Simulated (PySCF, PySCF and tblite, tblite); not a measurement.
# C5H4O2S: a path driven as pyramidal inversion, and NMR exchange, part 2 of 2

PySCF and tblite. Atoms count from 0. Earlier steps stand in the parts before.

## 7. Shieldings, saddle of leg 1: PBE0/pcSseg-1

The job: settings as JSON, then the geometry in Å.

```
{"job": {"kind": "nmr", "xc": "PBE0", "basis": "pcSseg-1", "pop": false}, "charge": 0, "multiplicity": 1}
C      2.938509    -0.011064    -0.050591
C      1.744229    -0.032644     0.067400
C      0.336968    -0.032705     0.233564
C     -0.273038    -1.148105     0.871712
O     -1.486101    -1.222172     1.143851
C     -0.446441     0.867234    -0.452347
S     -2.154665     1.084089    -0.190360
O     -2.775120     1.418959    -1.475806
H      3.982036     0.003386    -0.157526
H      0.357503    -2.034455     0.994907
H     -0.009783     1.497257    -1.214295
H     -2.214098    -0.389780     0.229491
```

What it wrote:

```text
coarse grid: 11712 points
cycle   1  E = -740.4983968863  dE =  1.768e+00  |g| = 1.094e+00  |ddm| = 3.732e+00
cycle   2  E = -738.3824042116  dE =  2.116e+00  |g| = 3.066e+00  |ddm| = 5.587e+00
cycle   3  E = -740.6484136956  dE = -2.266e+00  |g| = 5.890e-01  |ddm| = 4.988e+00
cycle   4  E = -740.7247656466  dE = -7.635e-02  |g| = 2.416e-01  |ddm| = 9.926e-01
cycle   5  E = -740.7335280965  dE = -8.762e-03  |g| = 1.118e-01  |ddm| = 3.027e-01
cycle   6  E = -740.7364662622  dE = -2.938e-03  |g| = 2.617e-02  |ddm| = 1.451e-01
cycle   7  E = -740.7366151996  dE = -1.489e-04  |g| = 8.403e-03  |ddm| = 3.451e-02
cycle   8  E = -740.7366327692  dE = -1.757e-05  |g| = 2.738e-03  |ddm| = 1.129e-02
cycle   9  E = -740.7366345262  dE = -1.757e-06  |g| = 1.244e-03  |ddm| = 5.071e-03
final grid: 111696 points
cycle  10  E = -740.8083309215  dE = -9.789e-06  |g| = 1.189e-02  |ddm| = 4.668e-02
cycle  11  E = -740.8082169987  dE =  1.139e-04  |g| = 2.548e-02  |ddm| = 4.301e-02
cycle  12  E = -740.8083596648  dE = -1.427e-04  |g| = 2.522e-03  |ddm| = 3.277e-02
cycle  13  E = -740.8083609878  dE = -1.323e-06  |g| = 7.498e-04  |ddm| = 2.569e-03
cycle  14  E = -740.8083611145  dE = -1.266e-07  |g| = 2.280e-04  |ddm| = 6.534e-04
cycle  15  E = -740.8083611281  dE = -1.366e-08  |g| = 6.082e-05  |ddm| = 3.470e-04
cycle  16  E = -740.8083611291  dE = -9.579e-10  |g| = 2.144e-05  |ddm| = 9.310e-05
converged SCF energy = -740.8083611291

GIAO shielding tensors (ppm)
atom      isotropic    diamagn.    paramagn.     s11        s22        s33       span
  0 C       97.443     258.763    -161.320     29.729     48.159    214.441    184.711
  1 C      103.890     250.458    -146.567      7.552      8.687    295.432    287.881
  2 C       66.446     259.805    -193.359    -17.230     60.759    155.809    173.039
  3 C       -3.822     247.231    -251.053    -82.605    -40.907    112.047    194.652
  4 O     -223.954     398.377    -622.330   -805.985   -266.128    400.252   1206.237
  5 C      -14.457     255.823    -270.280   -146.154    -13.507    116.289    262.442
  6 S      157.300    1052.272    -894.972    -58.918     13.965    516.851    575.770
  7 O      232.789     393.954    -161.165      2.606    188.622    507.140    504.533
  8 H       28.854      33.641      -4.787     24.669     25.022     36.869     12.200
  9 H       22.199      28.217      -6.018     19.067     22.349     25.181      6.113
 10 H       22.043      31.136      -9.092     16.728     22.221     27.181     10.453
 11 H       17.804      22.074      -4.270      7.751     15.086     30.575     22.824
```

Run time: 24 s. Hardware: 1 thread of Arm Neoverse V1, shared host; peak memory 0.76 GiB.

Key values: HOMO -6.81 eV, LUMO -3.02 eV; dipole 4.05 D.

The fields below are evaluated on a grid from the run's orbitals.

Frontier orbitals at PBE0/pcSseg-1, with the share of their density that lies nearest to each atom:

| orbital | energy (eV) | lies on |
| --- | --- | --- |
| HOMO | -6.81 | O7 38 %; S6 17 %; O4 10 % |
| LUMO | -3.02 | C5 28 %; C3 17 %; O4 14 % |

ELF in a plane through or near 10 of the atoms.

Ten even steps from '0' (0.00) to '9' (1.00):
```
0000000000000000000000000000
0000000000000000000000000000
0000000000000000000000000000
0000000000000000000000000000
0000000000000798101353100000
0000000122101999302577400000
0000575456500799414688610000
0003999778720452653677510000
0006999448663615845264200000
0002899356685286651351000000
0000256687382642069951000000
0000013566426971159830000000
0000001342004326764410000000
0000000000068328384100000000
0000000000399847785100000000
0000000000399516873000000000
0000000000022002431000000000
0000000000000000000000000000
0000000000000000000000000000
0000000000000000000000000000
```
The map spans 13.0 Å across and 9.5 Å up, centred on the molecule. Atoms in the plane (x, y in Å): C0 (-2.9, 0.5), C1 (-1.7, 0.2), C2 (-0.4, -0.1), C3 (0.0, -1.5), O4 (1.2, -1.9), C5 (0.6, 0.9), S6 (2.3, 0.6), H8 (-3.9, 0.8), H10 (0.3, 1.9), H11 (2.1, -0.8).

log10 of the density (e/Å³) in the same plane.

Ten even steps from ' ' (-4.0) to '@' (1.7):
```
                                                        
                                                        
                            ....        ..              
                        ..::::::::..::::--::..          
          ..::::::::::::--========--========--::        
      ....::------------==++**++++==++++**++==--..      
    ..::--==++++++++======**####**++**####**++--::      
    ..--==************++++**######**######**++--..      
    ::--++**##########******##@@####%%%%****==--..      
    ..--==****######@@##########**######**++==::        
    ..::--++++****########@@##**++**##**++==--..        
      ..::--====++++++****####**++******==--::..        
        ..::----======++**########****++==::..          
          ..::::----==++**######@@##**==--::..          
              ..::::==++******##%%##++==::..            
                ..::--==++++++******==--..              
                  ..::--------======--::                
                    ....::::::::--::..                  
                                                        
                                                        
```
The map spans 13.0 Å across and 9.5 Å up, centred on the molecule. Atoms in the plane (x, y in Å): C0 (-2.9, 0.5), C1 (-1.7, 0.2), C2 (-0.4, -0.1), C3 (0.0, -1.5), O4 (1.2, -1.9), C5 (0.6, 0.9), S6 (2.3, 0.6), H8 (-3.9, 0.8), H10 (0.3, 1.9), H11 (2.1, -0.8).

On the surface of density 0.002 e/bohr³ the electrostatic potential runs from -1.85 V near O7 to 1.75 V near H8.

## 8. Shieldings, end: PBE0/pcSseg-1

The job: settings as JSON, then the geometry in Å.

```
{"job": {"kind": "nmr", "xc": "PBE0", "basis": "pcSseg-1", "pop": false}, "charge": 0, "multiplicity": 1}
C      2.853280     0.053623    -0.027604
C      1.665856    -0.072537     0.086018
C      0.250128    -0.174071     0.186999
C     -0.259273    -1.196333     0.925635
O     -1.542563    -1.477035     1.151945
C     -0.498204     0.823900    -0.507240
S     -2.154719     0.953587    -0.568333
O     -2.519413     2.114274    -1.382526
H      3.893976     0.149274    -0.116523
H      0.404988    -1.897737     1.411941
H      0.063037     1.572588    -1.048390
H     -2.134090    -0.847522     0.718223
```

What it wrote:

```text
coarse grid: 11712 points
cycle   1  E = -740.5619775871  dE =  1.741e+00  |g| = 1.012e+00  |ddm| = 3.763e+00
cycle   2  E = -738.8491661333  dE =  1.713e+00  |g| = 2.765e+00  |ddm| = 5.481e+00
cycle   3  E = -740.6869109023  dE = -1.838e+00  |g| = 5.605e-01  |ddm| = 4.882e+00
cycle   4  E = -740.7537420685  dE = -6.683e-02  |g| = 2.484e-01  |ddm| = 8.823e-01
cycle   5  E = -740.7669533146  dE = -1.321e-02  |g| = 8.412e-02  |ddm| = 3.109e-01
cycle   6  E = -740.7683722643  dE = -1.419e-03  |g| = 3.687e-02  |ddm| = 1.010e-01
cycle   7  E = -740.7686914825  dE = -3.192e-04  |g| = 1.348e-02  |ddm| = 3.295e-02
cycle   8  E = -740.7687323883  dE = -4.091e-05  |g| = 4.549e-03  |ddm| = 1.329e-02
cycle   9  E = -740.7687365075  dE = -4.119e-06  |g| = 1.389e-03  |ddm| = 4.523e-03
final grid: 111696 points
cycle  10  E = -740.8400274176  dE =  1.479e-05  |g| = 1.607e-02  |ddm| = 4.982e-02
cycle  11  E = -740.8396134705  dE =  4.139e-04  |g| = 4.349e-02  |ddm| = 6.723e-02
cycle  12  E = -740.8400846688  dE = -4.712e-04  |g| = 5.371e-03  |ddm| = 5.363e-02
cycle  13  E = -740.8400905704  dE = -5.902e-06  |g| = 6.491e-04  |ddm| = 4.897e-03
cycle  14  E = -740.8400906575  dE = -8.714e-08  |g| = 2.771e-04  |ddm| = 7.995e-04
cycle  15  E = -740.8400906758  dE = -1.830e-08  |g| = 1.024e-04  |ddm| = 3.384e-04
cycle  16  E = -740.8400906783  dE = -2.509e-09  |g| = 3.450e-05  |ddm| = 9.839e-05
cycle  17  E = -740.8400906786  dE = -2.592e-10  |g| = 1.354e-05  |ddm| = 5.297e-05
converged SCF energy = -740.8400906786

GIAO shielding tensors (ppm)
atom      isotropic    diamagn.    paramagn.     s11        s22        s33       span
  0 C      103.475     258.858    -155.383     34.015     51.236    225.174    191.159
  1 C      103.327     250.601    -147.274      3.815      9.192    296.974    293.159
  2 C       86.131     260.969    -174.838      2.588    103.706    152.099    149.512
  3 C       17.992     246.845    -228.853    -74.851     23.579    105.247    180.097
  4 O      135.628     386.739    -251.111     52.037     94.415    260.432    208.394
  5 C      -18.208     254.694    -272.902   -213.244     52.765    105.855    319.099
  6 S      -96.342    1054.899   -1151.241   -326.344   -146.104    183.422    509.767
  7 O       31.497     394.875    -363.378   -391.708     92.323    393.875    785.583
  8 H       29.297      33.778      -4.481     24.905     25.071     37.915     13.010
  9 H       24.112      28.484      -4.372     21.273     23.405     27.657      6.383
 10 H       21.753      31.351      -9.599     14.972     21.980     28.305     13.333
 11 H       26.571      31.243      -4.672     19.288     26.853     33.573     14.285
```

Run time: 18 s. Hardware: 1 thread of Arm Neoverse V1, shared host; peak memory 0.76 GiB.

This run: HOMO -6.50 eV, LUMO -2.80 eV; dipole 3.06 D.

## 9. Kinetics and line shapes

The job: settings as JSON, then the geometry in Å.

```
{"job": {"smiles": "C#C/C(C=O)=C/[SH]=O", "charge": 0, "mult": 1, "motion": "inversion", "what": "sulfoxide", "atoms": [6], "drives": [{"terms": [["t", [11, 5, 7, 6], 0.3333333333333333], ["t", [5, 7, 11, 6], 0.3333333333333333], ["t", [7, 11, 5, 6], 0.3333333333333333]], "neg": true, "n": 8}], "study": "path", "level": {"kind": "nmr", "xc": "PBE0", "basis": "pcSseg-1"}, "fields": [80, 300, 800], "first": 4, "seed": 81, "kind": "path"}, "charge": 0, "multiplicity": 1}
C      2.979663    -0.068279    -0.073908
C      1.786212    -0.076306     0.058654
C      0.383241    -0.106429     0.225893
C     -0.211062    -1.083602     1.135316
O     -1.412959    -1.184842     1.253733
C     -0.468387     0.717606    -0.417370
S     -2.233633     0.718034    -0.034296
O     -2.795343     1.793312    -0.845222
H      4.022062    -0.051246    -0.193335
H      0.488938    -1.712609     1.705873
H     -0.146241     1.504009    -1.082889
H     -2.391292    -0.450334    -0.816202
```

What it wrote:

```text
stationary points (kcal/mol above the start)
  n  kind          group   xTB      DFT    lowest mode
  0  minimum      C1       0.00     0.00     112.8
  1  saddle       C1       6.67     3.92   -1007.4
  2  minimum      Cs     -14.49   -15.77      76.9

GFN2-xTB energies: T/K, barrier G, reaction G (kcal/mol), k forward, k back (1/s)
 150.00     5.18   -12.54   8.99e+04   9.67e-14
 200.00     5.23   -12.59   8.03e+06   2.81e-07
 250.00     5.30   -12.64   1.22e+08    0.00218
 298.15     5.37   -12.69   7.18e+08       0.72
 350.00     5.46   -12.74   2.84e+09       63.3
 400.00     5.55   -12.78   7.71e+09    1.6e+03
 500.00     5.76   -12.87   3.18e+10    1.5e+05

PBE0/pcSseg-1 + D3(BJ) energies: T/K, barrier G, reaction G (kcal/mol), k forward, k back (1/s)
 150.00     2.43   -13.81   8.94e+08   1.34e-11
 200.00     2.49   -13.86   7.99e+09   1.13e-05
 250.00     2.55   -13.91   3.05e+10     0.0419
 298.15     2.63   -13.96   7.37e+10        8.6
 350.00     2.72   -14.01   1.47e+11        523
 400.00     2.81   -14.06   2.43e+11   1.01e+04
 500.00     3.01   -14.15   5.03e+11   6.58e+05
```

Barriers by level (kcal/mol; entropies in cal/(mol K)). Zero-point and thermal terms come from xTB in every row. ΔG‡ leaves symmetry out; the rate counts one path; effective ΔG‡, where given, is the barrier that would give that rate by Eyring's equation alone:

| level | ΔE‡ | with zero-point | ΔH‡ | ΔS‡ | ΔG‡ (298 K) | ΔE of reaction | k at 298 K (1/s) | effective ΔG‡ |
| --- | --- | --- | --- | --- | --- | --- | --- | --- |
| GFN2-xTB | 6.67 | 5.11 | 4.83 | -1.8 | 5.37 | -14.49 | 7.2e+08 | 5.37 |
| PBE0/pcSseg-1 + D3(BJ) | 3.92 | 2.37 | 2.09 | -1.8 | 2.63 | -15.77 | 7.4e+10 | 2.63 |

Sites that the driver pairs across this motion, and where their lines would merge (no couplings; faster rotations or exchange between molecules can average them sooner):

| nucleus | sites: shielding (ppm) | proton frequency (MHz) | spread (Hz) | coalescence (K) | lines at 298 K |
| --- | --- | --- | --- | --- | --- |
| 17O | O4: -345.0; O4 (end): 135.6 | 800 | 52150 | not given | – |
| 17O | O7: 244.0; O7 (end): 31.5 | 800 | 23052 | not given | – |
| 13C | C3: -9.4; C3 (end): 18.0 | 800 | 5509 | not given | – |
| 13C | C2: 60.7; C2 (end): 86.1 | 800 | 5123 | not given | – |
| 1H | H11: 20.71; H11 (end): 26.57 | 800 | 4687 | not given | – |
| 13C | C0: 94.4; C0 (end): 103.5 | 800 | 1820 | not given | – |
| 1H | H9: 22.04; H9 (end): 24.11 | 800 | 1654 | not given | – |
| 1H | H10: 22.68; H10 (end): 21.75 | 800 | 739 | not given | – |

A dash: the driver gave no coalescence for this row (it judged the minor form too scarce).

Rows that set an atom against itself at the end compare its shielding in the two forms.

Lines of quadrupolar nuclei are broad, so their coalescence could hardly be seen.

## 10. Summary of results

The summary covers parts 1 to 2.

| quantity | value |
| --- | --- |
| barrier (PBE0/pcSseg-1 + D3(BJ)) | ΔE‡ 3.9, ΔG‡(298 K) 2.6 kcal/mol |
| barrier (GFN2-xTB) | ΔE‡ 6.7 kcal/mol |
| rate at 298 K | 7.4e+10 s⁻¹ |
| end of the path | -15.8 kcal/mol from the start |
| stages that failed or stayed incomplete | 1 |

In words: DFT puts the top 3.9 kcal/mol above the start (xTB: 6.7); the rate from the DFT barrier is 7.4e+10 s⁻¹ at 298 K. An error of 1.4 kcal/mol changes that rate tenfold. The moving atom is hydrogen and the barrier is narrow, so tunnelling, which is left out, should speed the exchange. Bonds changed along the way.
